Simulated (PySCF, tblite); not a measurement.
**C₂H₃BFS₂ radical: geometry, infrared bands and EPR parameters**

What infrared bands and EPR parameters should C₂H₃BFS₂ radical (`FB1S[CH]CS1`) show?

Programs: tblite 0.8.0 and PySCF 2.14.0, with density-fitted response routines of our own. Each step states its level of theory. These are calculated values for one molecule in the gas phase, unless marked as measured. Atoms are numbered from 0 throughout.

## 1. Starting geometry

9 atoms, charge 0, multiplicity 2; geometry from: force field or distance geometry start.

Bonds of the start (Å): F0–B1 1.46, B1–S2 1.88, S2–C3 1.80, C3–C4 1.49, C4–S5 1.78, S5–B1 1.90, C3–H6 1.12, C4–H7 1.12, C4–H8 1.11.

## 2. Relaxing the molecule with GFN2-xTB

What the job is given:

```
{"job": {"kind": "relax", "xc": "GFN2-xTB", "basis": "xTB"}, "charge": 0, "multiplicity": 2}
F      2.966400    -0.343600     0.210300
B      1.674200     0.079400     0.751700
S      0.724500     1.615200     0.233900
C     -0.650900     0.852400    -0.645100
C     -1.105100    -0.361200     0.098500
S      0.246500    -1.155700     0.944700
H     -0.379700     0.534200    -1.679000
H     -1.479200    -1.065000    -0.682200
H     -1.983200    -0.149800     0.742100
```

Started as:

```console
$ OMP_NUM_THREADS=1 python probes_run.py task.json out
```

One launch serves the whole session: the jobs run in the order shown.

The program printed:

```text
step      E/eV     max force
  0    -495.67569    3.871
  1    -496.16857    2.833
  2    -496.55986    5.503
  3    -496.81891    1.261
  4    -496.93151    0.937
  5    -496.99855    0.775
  6    -497.06560    0.983
  7    -497.11593    0.744
  8    -497.14425    0.652
  9    -497.18995    0.915
 10    -497.25910    1.140
 11    -497.35248    1.042
 12    -497.41407    0.880
 13    -497.46231    0.884
 14    -497.49943    0.797
 15    -497.53163    0.715
 16    -497.56932    0.793
 17    -497.60024    0.585
 18    -497.61778    0.520
 19    -497.62822    0.250
 20    -497.63293    0.277
 21    -497.63947    0.264
 22    -497.64467    0.183
 23    -497.64736    0.095
 24    -497.64820    0.075
 25    -497.64895    0.121
 26    -497.65004    0.152
 27    -497.65151    0.166
 28    -497.65333    0.141
 29    -497.65542    0.133
 30    -497.65796    0.164
 31    -497.66136    0.175
 32    -497.66505    0.183
 33    -497.66757    0.159
 34    -497.66940    0.118
 35    -497.67044    0.088
 36    -497.67150    0.099
 37    -497.67334    0.119
 38    -497.67557    0.139
 39    -497.67789    0.144
 40    -497.68022    0.149
 41    -497.68083    0.262
 42    -497.68305    0.121
 43    -497.68396    0.086
 44    -497.68495    0.088
 45    -497.68540    0.077
 46    -497.68582    0.053
 47    -497.68635    0.054
 48    -497.68651    0.032
 49    -497.68659    0.021
 50    -497.68664    0.023
 51    -497.68671    0.033
 52    -497.68680    0.039
 53    -497.68689    0.028
 54    -497.68695    0.014
 55    -497.68697    0.012
 56    -497.68699    0.012
 57    -497.68701    0.016
 58    -497.68705    0.017
 59    -497.68708    0.011
 60    -497.68709    0.008
```

The steps of the relaxation: (not every step is listed)

```
step  energy from step 0 (eV)  largest force (eV/Å)
   0                   0.0000                3.8705
   1                  -0.4929                2.8328
   2                  -0.8842                5.5031
   3                  -1.1432                1.2610
   4                  -1.2558                0.9375
   5                  -1.3229                0.7750
   6                  -1.3899                0.9826
   7                  -1.4402                0.7444
   8                  -1.4686                0.6519
  12                  -1.7384                0.8802
  16                  -1.8936                0.7934
  20                  -1.9572                0.2771
  24                  -1.9725                0.0753
  28                  -1.9776                0.1411
  32                  -1.9894                0.1832
  36                  -1.9958                0.0993
  40                  -2.0045                0.1485
  44                  -2.0093                0.0878
  48                  -2.0108                0.0317
  52                  -2.0111                0.0387
  55                  -2.0113                0.0122
  56                  -2.0113                0.0124
  57                  -2.0113                0.0160
  58                  -2.0114                0.0170
  59                  -2.0114                0.0114
  60                  -2.0114                0.0078
```

Distances of close pairs at the start and the end, largest changes first:

| bond | before (Å) | after (Å) | change (Å) |
| --- | --- | --- | --- |
| F0–B1 | 1.463 | 1.319 | -0.144 |
| B1–S5 | 1.898 | 1.790 | -0.108 |
| S2–C3 | 1.802 | 1.709 | -0.093 |
| B1–S2 | 1.878 | 1.809 | -0.070 |
| C4–S5 | 1.782 | 1.834 | +0.052 |
| C3–H6 | 1.115 | 1.071 | -0.044 |
| C4–H7 | 1.116 | 1.097 | -0.019 |
| C3–C4 | 1.494 | 1.477 | -0.017 |

The end geometry stands in the next job.

## 3. Harmonic vibrations with GFN2-xTB

What the job is given:

```
{"job": {"kind": "ir", "xc": "GFN2-xTB", "basis": "xTB"}, "charge": 0, "multiplicity": 2}
F      2.830558    -0.158966     1.049353
B      1.602843    -0.068366     0.575473
S      1.125911     1.239217    -0.579635
C     -0.502389     0.741658    -0.728368
C     -1.003452    -0.440271     0.001138
S      0.304214    -1.214713     1.026925
H     -1.144218     1.309130    -1.370661
H     -1.373390    -1.217932    -0.678470
H     -1.826516    -0.183764     0.679065
```

The program printed:

```text
mode    cm-1     km/mol
  1      63.2      7.69
  2     135.6      0.60
  3     217.8     19.35
  4     281.0      3.50
  5     356.1      0.05
  6     374.0     60.83
  7     511.0      0.05
  8     520.3      0.97
  9     700.6      1.39
 10     823.4    110.10
 11     826.1      0.45
 12     839.2     26.85
 13    1047.3      0.02
 14    1068.7      1.24
 15    1189.9     14.19
 16    1228.6     23.01
 17    1245.8    373.93
 18    1422.0      3.20
 19    2859.9      2.76
 20    2903.6      5.56
 21    3164.1      0.60
```

Which atoms move in the most intense modes:

```csv
cm⁻¹,km/mol,atoms
63,7.7,"C3 25 %, C4 24 %, H7 17 %, H8 17 %"
218,19.4,H6 89 %
374,60.8,B1 85 %
823,110.1,"B1 48 %, C3 21 %, S2 12 %"
839,26.9,"B1 34 %, C3 33 %, S2 15 %"
1190,14.2,"C4 37 %, C3 26 %, H8 15 %, H7 14 %"
1229,23.0,"C3 29 %, H6 21 %, H8 20 %, H7 20 %"
1246,373.9,"B1 67 %, F0 26 %"
```

## 4. g tensor and hyperfine couplings: B3LYP/pcH-1

The job, as its differences from that of step 3:

```diff
@@ -1,2 +1,2 @@
-{"job": {"kind": "ir", "xc": "GFN2-xTB", "basis": "xTB"}, "charge": 0, "multiplicity": 2}
+{"job": {"kind": "epr", "basis": "pcH-1"}, "charge": 0, "multiplicity": 2}
 F      2.830558    -0.158966     1.049353
```

Method: UKS B3LYP, pcH-1 on B C F H S, non-relativistic, mean-field spin-orbit, GIAO.

The program printed:

```text
UKS, coarse grid
  cycle   1  E = -999.13821238  |g| = 3.66e-01
  cycle   2  E = -999.09167059  |g| = 5.46e-01
  cycle   3  E = -999.17931671  |g| = 5.14e-02
  cycle   4  E = -999.18024965  |g| = 2.15e-02
  cycle   5  E = -999.18046442  |g| = 6.03e-03
  cycle   6  E = -999.18048204  |g| = 4.09e-03
  cycle   7  E = -999.18049278  |g| = 1.19e-03
  cycle   8  E = -999.18049370  |g| = 5.80e-04
UKS, final grid
  cycle   1  E = -999.18047418  |g| = 8.24e-04
  cycle   2  E = -999.18047376  |g| = 1.23e-03
  cycle   3  E = -999.18047451  |g| = 7.85e-05
  cycle   4  E = -999.18047452  |g| = 2.10e-05
E = -999.18047452 Eh   <S^2> = 0.7542 (exact 0.7500)
g shifts (ppm)      1          2          3
  rmc          -161       -161       -161
  gc             -1         36         29
  oz_so        -170       1987       5522
  total        -332       1862       5390
hyperfine (MHz)  atom isotope    a_iso     a_fc   dipolar eigenvalues
    0   19F       3.97       4.10    -13.45    -11.16     24.61
    1   11B      -0.92      -0.89     -2.53      0.00      2.53
    2   33S       1.07       1.29    -17.60    -12.54     30.14
    3   13C      87.29      87.03    -74.72    -73.75    148.47
    4   13C     -35.24     -35.27     -2.23      0.51      1.73
    5   33S       0.96       0.98     -2.31     -1.36      3.67
    6    1H     -57.82     -57.91    -35.07     -0.70     35.77
    7    1H     119.10     119.10     -4.74     -3.31      8.05
    8    1H     117.20     117.20     -4.76     -3.36      8.12
```

Wall time 41 s (1 thread of Arm Neoverse V1, shared host); peak memory 0.68 GiB.

Principal g values 2.00199, 2.00418, 2.00771; g(iso) = 2.00463, against 2.00232 for a free electron.

Hyperfine couplings; where a row names several nuclei, a(iso) is their mean (it holds for fast rotation or exchange) and the dipolar term the largest among them:

```
nuclei  isotope  a(iso) (MHz)  a(iso) (G, at g = 2.0023)  largest dipolar term (MHz)
H7, H8       1H         118.1                       42.2                         8.1
    C3      13C          87.3                       31.1                       148.5
    H6       1H         -57.8                      -20.6                        35.8
    C4      13C         -35.2                      -12.6                        -2.2
    F0      19F           4.0                        1.4                        24.6
    S2      33S           1.1                        0.4                        30.1
    S5      33S           1.0                        0.3                         3.7
    B1      11B          -0.9                       -0.3                        -2.5
```

Mulliken spin populations:

| atom | value (e) |
| --- | --- |
| F0 | 0.00 |
| B1 | 0.03 |
| S2 | 0.11 |
| C3 | 0.86 |
| C4 | -0.08 |
| S5 | 0.02 |
| H6 | -0.04 |
| H7 | 0.05 |
| H8 | 0.04 |

In first order the couplings over 0.8 MHz of 1H, 19F, 11B give 48 distinct lines over 107.4 G, if the averaged nuclei exchange fast.

The fields below are evaluated on a grid from the run's orbitals.

ELF in a plane through or near 7 of the atoms.

Values, 10 rows by 14 columns:
```
0.00 0.00 0.00 0.00 0.00 0.00 0.01 0.00 0.00 0.00 0.00 0.00 0.00 0.00
0.00 0.00 0.00 0.00 0.02 0.33 0.55 0.26 0.01 0.00 0.00 0.00 0.00 0.00
0.00 0.00 0.00 0.00 0.12 0.82 0.93 0.67 0.03 0.01 0.00 0.00 0.00 0.00
0.00 0.00 0.05 0.17 0.04 0.55 0.54 0.70 0.34 0.25 0.03 0.00 0.00 0.00
0.00 0.01 0.38 0.86 0.43 0.87 0.64 0.81 0.39 0.59 0.06 0.00 0.00 0.00
0.00 0.01 0.45 0.78 0.57 0.19 0.26 0.58 0.89 0.17 0.01 0.00 0.00 0.00
0.00 0.00 0.12 0.27 0.12 0.65 0.20 0.73 0.52 0.93 0.24 0.00 0.00 0.00
0.00 0.00 0.00 0.00 0.34 0.61 0.17 0.39 0.90 0.99 0.63 0.00 0.00 0.00
0.00 0.00 0.00 0.00 0.26 0.84 0.85 0.17 0.03 0.29 0.01 0.00 0.00 0.00
0.00 0.00 0.00 0.00 0.01 0.14 0.17 0.02 0.00 0.00 0.00 0.00 0.00 0.00
```
The map spans 11.2 Å across and 8.4 Å up, centred on the molecule. Atoms in the plane (x, y in Å): F0 (-3.0, 0.1), B1 (-1.7, 0.0), S2 (-0.9, -1.5), C3 (0.7, -0.9), C4 (0.9, 0.6), S5 (-0.6, 1.5), H6 (1.5, -1.6).

log10 of the density (e/Å³) in the same plane.

Ten even steps from ' ' (-4.0) to '@' (2.4):
```
                    ..........                          
                ....::::::::::..                        
              ..::::----------::....                    
              ..::--==========--::::....                
            ..::--==++++++++++==----::::..              
        ....::::--==++******++======----::..            
      ..::------==++**##@@##**++++++==----::            
    ..----==++++++++****##**********++==--::..          
    ::--==******++++**********##%%**++==--::..          
    ::==++**%%##**##****++++++******++==--::..          
    ::====**####**##****++++********++--::::            
    ..--==++++++++++******++**##****++==--..            
      ::--========++**********%%****++==--::            
        ..::----==++**%%%%************==--::            
          ..::--==++********++++++++++==--..            
            ..::--==++**++++==========--::..            
            ..::--====++====--------::::..              
              ..::------------::::......                
                ..::::::::::::..                        
                  ..........                            
```
The map spans 11.2 Å across and 8.4 Å up, centred on the molecule. Atoms in the plane (x, y in Å): F0 (-3.0, 0.1), B1 (-1.7, 0.0), S2 (-0.9, -1.5), C3 (0.7, -0.9), C4 (0.9, 0.6), S5 (-0.6, 1.5), H6 (1.5, -1.6).

On the surface of density 0.002 e/bohr³ the electrostatic potential runs from -0.66 V near F0 to 1.15 V near H6.

The spin density lies nearest to C3 57 %; S2 17 %; H6 9 %.

## 5. Results

| quantity | value |
| --- | --- |
| strongest single infrared mode (GFN2-xTB) | 1246 cm⁻¹, 374 km/mol |
| zero-point energy (GFN2-xTB) | 31.1 kcal/mol |
| g(iso) (B3LYP) | 2.00463 |
| ⟨S²⟩ | 0.754 (exact 0.75) |
| largest a(iso) (averaged by class) | 1H on H7, H8, 118.1 MHz |
| surface potential, least and greatest | -0.66 V and 1.15 V |

**Reading.** The optimisation took 60 steps and gained 2.011 eV; among the close pairs (by a distance rule), F0–B1 changed most, from 1.463 to 1.319 Å. All 21 modes are real, so the xTB geometry is a minimum. The strongest single mode, at 1246 cm⁻¹, moves mainly B1. GFN2-xTB is a fitted tight-binding method: band positions and strengths are rough. Its intensities can rank the bands wrongly. Most of the unpaired spin sits on C3 (0.86 e). The isotropic g lies 2.3 ppt above the free-electron value.
